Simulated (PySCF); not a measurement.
**One shape, several levels: KOH (SMILES [OH][K])**

Aim: a comparison of 5 runs (HF/3-21G, HF/6-31G, HF/def2-SVP, B3LYP/6-31G*, TPSS/def2-SVP) of KOH. 

The calculation is run with PySCF 2.14.0.

## Step 1: The system as given

The species is KOH (3 atoms), meant as a singlet with charge 0. SMILES: `[OH][K]`. The shape is that of a PBE0-D4/def2-TZVP optimisation.

Bond lengths: O1–K2 2.210 Å, O1–H3 0.955 Å. Angles: K2–O1–H3 180.0°.

## Step 2: Energy and forces at HF/3-21G (run 1)

calc.py reads:

```python
from pyscf import gto

system = gto.Mole()
system.atom = 'O -0.368800 0.046800 -0.196900; K 1.559600 -0.315600 0.819400; H -1.201800 0.204000 -0.635700'
system.verbose = 4
system.charge = 0
system.basis = '3-21g'
system.max_memory = 1860
system.build()

calc0 = system.RHF()
calc0.conv_tol = 1e-10
calc0.kernel()
if not calc0.converged:
    calc0 = calc0.newton().run(calc0.mo_coeff, calc0.mo_occ)

e_final = calc0.e_tot
print('E(%s) = %.9f' % ('HF', e_final))
grad = calc0.nuc_grad_method().kernel()
calc0.analyze()
```

The run is started by

```
OMP_NUM_THREADS=1 python calc.py
```

What it wrote:

```text
PySCF version 2.14.0

[INPUT] num. atoms = 3
[INPUT] num. electrons = 28
[INPUT] charge = 0
[INPUT] spin (= nelec alpha-beta = 2S) = 0
[INPUT] symmetry False subgroup None
[INPUT] Mole.unit = angstrom
[INPUT] Symbol           X                Y                Z      unit          X                Y                Z       unit  Magmom
[INPUT]  1 O     -0.368800000000   0.046800000000  -0.196900000000 AA   -0.696930994740   0.088439182630  -0.372087073927 Bohr   0.0
[INPUT]  2 K      1.559600000000  -0.315600000000   0.819400000000 AA    2.947216863872  -0.596397564913   1.548441586469 Bohr   0.0
[INPUT]  3 H     -1.201800000000   0.204000000000  -0.635700000000 AA   -2.271072856502   0.385504129411  -1.201298897386 Bohr   0.0

[... 59 lines left out ...]
Two-electron Energy =                  299.871036315120989
[... 6 lines left out ...]
MO #3   energy= -14.3667861619866  occ= 2
[... 4 lines left out ...]
MO #8   energy= -1.0574790445914   occ= 2
[... 4 lines left out ...]
MO #13  energy= -0.253201925381831 occ= 2
[... 4 lines left out ...]
MO #18  energy= 0.0562436748331181 occ= 0
[... 4 lines left out ...]
MO #23  energy= 0.47418485548135   occ= 0
[... 4 lines left out ...]
MO #28  energy= 3.18343448764995   occ= 0
[... 34 lines left out ...]
Dipole moment(X, Y, Z, Debye):  6.43768, -1.20891,  3.39305
```

Wall time 2.8 s (1 thread of Intel Xeon at 2.50GHz (Skylake/Cascade Lake), shared host); peak memory 0.12 GiB.

## Step 3: Energy and forces at HF/6-31G (run 2)

calc.py reads:

```python
from pyscf import gto

molecule = gto.Mole()
molecule.atom = '''
O     -0.696931     0.088439    -0.372087
K      2.947217    -0.596398     1.548442
H     -2.271073     0.385504    -1.201299
'''
molecule.spin = 0
molecule.max_memory = 1860
molecule.verbose = 3
molecule.basis = '6-31g'
molecule.unit = 'bohr'
molecule.build()

calc0 = molecule.RHF()
calc0.conv_tol = 1e-10
calc0.kernel()
if not calc0.converged:
    calc0 = calc0.newton().run(calc0.mo_coeff, calc0.mo_occ)

energy = calc0.e_tot
print('E = %.10f Eh' % energy)
grad = calc0.nuc_grad_method().kernel()
dip = calc0.dip_moment()
pop, q = calc0.mulliken_pop()
```

The run is started by

```
OMP_NUM_THREADS=1 python calc.py
```

What it wrote:

```text
converged SCF energy = -674.523440148656
E = -674.5234401487 Eh
--------------- RHF gradients ---------------
         x                y                z
0 O     0.0132884476    -0.0025144678     0.0069978589
1 K    -0.0097852240     0.0018432718    -0.0051556190
2 H    -0.0035032236     0.0006711960    -0.0018422398
----------------------------------------------
Dipole moment(X, Y, Z, Debye):  6.85762, -1.28756,  3.61445
 ** Mulliken pop  **
pop of  0 O 1s            1.99775
pop of  0 O 2s            0.86722
pop of  0 O 3s            1.03813
pop of  0 O 2px           0.83900
pop of  0 O 2py           1.02179
pop of  0 O 2pz           0.97595
pop of  0 O 3px           0.65608
pop of  0 O 3py           0.91293
pop of  0 O 3pz           0.84850
pop of  1 K 1s            1.99998
pop of  1 K 2s            1.99981
pop of  1 K 3s            2.00174
pop of  1 K 4s            0.03701
pop of  1 K 5s           -0.00597
pop of  1 K 2px           1.99979
pop of  1 K 2py           1.99985
pop of  1 K 2pz           1.99984
pop of  1 K 3px           2.00557
pop of  1 K 3py           1.99986
pop of  1 K 3pz           2.00129
pop of  1 K 4px           0.01823
pop of  1 K 4py           0.05217
pop of  1 K 4pz           0.04365
pop of  1 K 5px           0.00250
pop of  1 K 5py          -0.00365
pop of  1 K 5pz          -0.00210
pop of  2 H 1s            0.52641
pop of  2 H 2s            0.16669
 ** Mulliken atomic charges  **
charge of    0O =     -1.15734
charge of    1K =      0.85044
charge of    2H =      0.30691
```

Run time: 4.6 s. Hardware: 1 thread of Intel Xeon at 2.50GHz (Skylake/Cascade Lake), shared host; peak memory 0.12 GiB.

## Step 4: Energy and gradient at HF/def2-SVP (run 3)

calc.py reads:

```python
from pyscf import gto, scf

mol = gto.Mole()
mol.atom = [
    ('O', (-0.368800, 0.046800, -0.196900)),
    ('K', (1.559600, -0.315600, 0.819400)),
    ('H', (-1.201800, 0.204000, -0.635700)),
]
mol.max_memory = 1860
mol.spin = 0
mol.verbose = 4
mol.basis = 'def2-svp'
mol.build()

hf = scf.RHF(mol)
hf.conv_tol = 1e-10
hf.kernel()
if not hf.converged:
    hf = hf.newton().run(hf.mo_coeff, hf.mo_occ)

e_tot = hf.e_tot
print('Final energy', e_tot)
grad = hf.nuc_grad_method().kernel()
dip = hf.dip_moment()
pop, q = hf.mulliken_pop()
```

The run is started by

```
OMP_NUM_THREADS=1 python calc.py
```

What it wrote:

```text
PySCF version 2.14.0

[INPUT] num. atoms = 3
[INPUT] num. electrons = 28
[INPUT] charge = 0
[INPUT] spin (= nelec alpha-beta = 2S) = 0
[INPUT] symmetry False subgroup None
[INPUT] Mole.unit = angstrom
[INPUT] Symbol           X                Y                Z      unit          X                Y                Z       unit  Magmom
[INPUT]  1 O     -0.368800000000   0.046800000000  -0.196900000000 AA   -0.696930994740   0.088439182630  -0.372087073927 Bohr   0.0
[INPUT]  2 K      1.559600000000  -0.315600000000   0.819400000000 AA    2.947216863872  -0.596397564913   1.548441586469 Bohr   0.0
[INPUT]  3 H     -1.201800000000   0.204000000000  -0.635700000000 AA   -2.271072856502   0.385504129411  -1.201298897386 Bohr   0.0

[... 44 lines left out ...]
converged SCF energy = -674.459137290126
Final energy -674.4591372901265
[... 9 lines left out ...]
Dipole moment(X, Y, Z, Debye):  6.19118, -1.16254,  3.26316
[... 47 lines left out ...]
charge of    2H =      0.11714
```

It took 3.6 s on 1 thread of Intel Xeon at 2.50GHz (Skylake/Cascade Lake), shared host; peak memory 0.12 GiB.

Run 4 isn't shown in full; the table further down has it.

## Step 5: Energy and gradient at TPSS/def2-SVP (run 5)

run.py reads:

```python
from pyscf import gto, dft

molecule = gto.M(
    atom='''
O     -0.368800     0.046800    -0.196900
K      1.559600    -0.315600     0.819400
H     -1.201800     0.204000    -0.635700
''',
    basis='def2-svp',
    max_memory=1860,
    spin=0,
    verbose=4,
)

calc0 = dft.RKS(molecule, xc='tpss')
calc0.grids.level = 5
calc0.conv_tol = 1e-10
calc0.kernel()
if not calc0.converged:
    calc0 = calc0.newton().run(calc0.mo_coeff, calc0.mo_occ)

etot = calc0.e_tot
print('E = %.10f Eh' % etot)
grad = calc0.nuc_grad_method().kernel()
calc0.analyze()
```

The run is started by

```
OMP_NUM_THREADS=1 python run.py
```

What it wrote:

```text
PySCF version 2.14.0

[INPUT] num. atoms = 3
[INPUT] num. electrons = 28
[INPUT] charge = 0
[INPUT] spin (= nelec alpha-beta = 2S) = 0
[INPUT] symmetry False subgroup None
[INPUT] Mole.unit = angstrom
[INPUT] Symbol           X                Y                Z      unit          X                Y                Z       unit  Magmom
[INPUT]  1 O     -0.368800000000   0.046800000000  -0.196900000000 AA   -0.696930994740   0.088439182630  -0.372087073927 Bohr   0.0
[INPUT]  2 K      1.559600000000  -0.315600000000   0.819400000000 AA    2.947216863872  -0.596397564913   1.548441586469 Bohr   0.0
[INPUT]  3 H     -1.201800000000   0.204000000000  -0.635700000000 AA   -2.271072856502   0.385504129411  -1.201298897386 Bohr   0.0

[... 63 lines left out ...]
converged SCF energy = -675.638874613555
[... 20 lines left out ...]
MO #1   energy= -129.133241855631  occ= 2
[... 6 lines left out ...]
MO #8   energy= -0.722463704184205 occ= 2
[... 6 lines left out ...]
MO #15  energy= -0.0466375239379553 occ= 0
[... 6 lines left out ...]
MO #22  energy= 0.158882095019399  occ= 0
[... 6 lines left out ...]
MO #29  energy= 0.563524333788695  occ= 0
[... 6 lines left out ...]
MO #36  energy= 1.56234944462773   occ= 0
[... 6 lines left out ...]
MO #43  energy= 3.83650683833086   occ= 0
[... 49 lines left out ...]
Dipole moment(X, Y, Z, Debye):  5.52712, -1.03817,  2.91303
```

Wall time 19 s (1 thread of Intel Xeon at 2.50GHz (Skylake/Cascade Lake), shared host); peak memory 0.46 GiB.

## Step 6: The series

| run | level | integration grid | energy (Eh) | dipole moment (D) | HOMO energy (eV) | LUMO energy (eV) | wall time |
| --- | --- | --- | --- | --- | --- | --- | --- |
| 1 | HF/3-21G | – | -671.137716 | 7.38 | -6.89 | -0.06 | 2.8 s |
| 2 | HF/6-31G | – | -674.523440 | 7.86 | -7.62 | -0.07 | 4.6 s |
| 3 | HF/def2-SVP | – | -674.459137 | 7.09 | -8.33 | 0.13 | 3.6 s |
| 4 | B3LYP/6-31G* (spherical functions) | 5 | -675.709248 | 6.37 | -3.75 | -1.33 | 14 s |
| 5 | TPSS/def2-SVP | 5 | -675.638875 | 6.33 | -2.84 | -1.27 | 19 s |

## Step 7: Outcome

| quantity | value |
| --- | --- |
| run 5: total energy | -675.63887 Eh |
| run 5: dipole moment | 6.33 D |
| run 5: HOMO energy | -2.84 eV |
| run 5: LUMO energy | -1.27 eV |
| run 5: HOMO–LUMO gap | 1.57 eV |
| run 5: largest force on an atom | 1.059 eV/Å |

What this shows: The dipole moment (its size) runs from 6.33 D (TPSS/def2-SVP) to 7.86 D (HF/6-31G). The two ends differ in method and basis. The HOMO–LUMO gap runs from 1.57 eV (TPSS/def2-SVP) to 8.46 eV (HF/def2-SVP). Exact exchange widens orbital gaps. Totals of different functionals can't be ranked against each other. All runs together took 45 s, the longest 19 s.
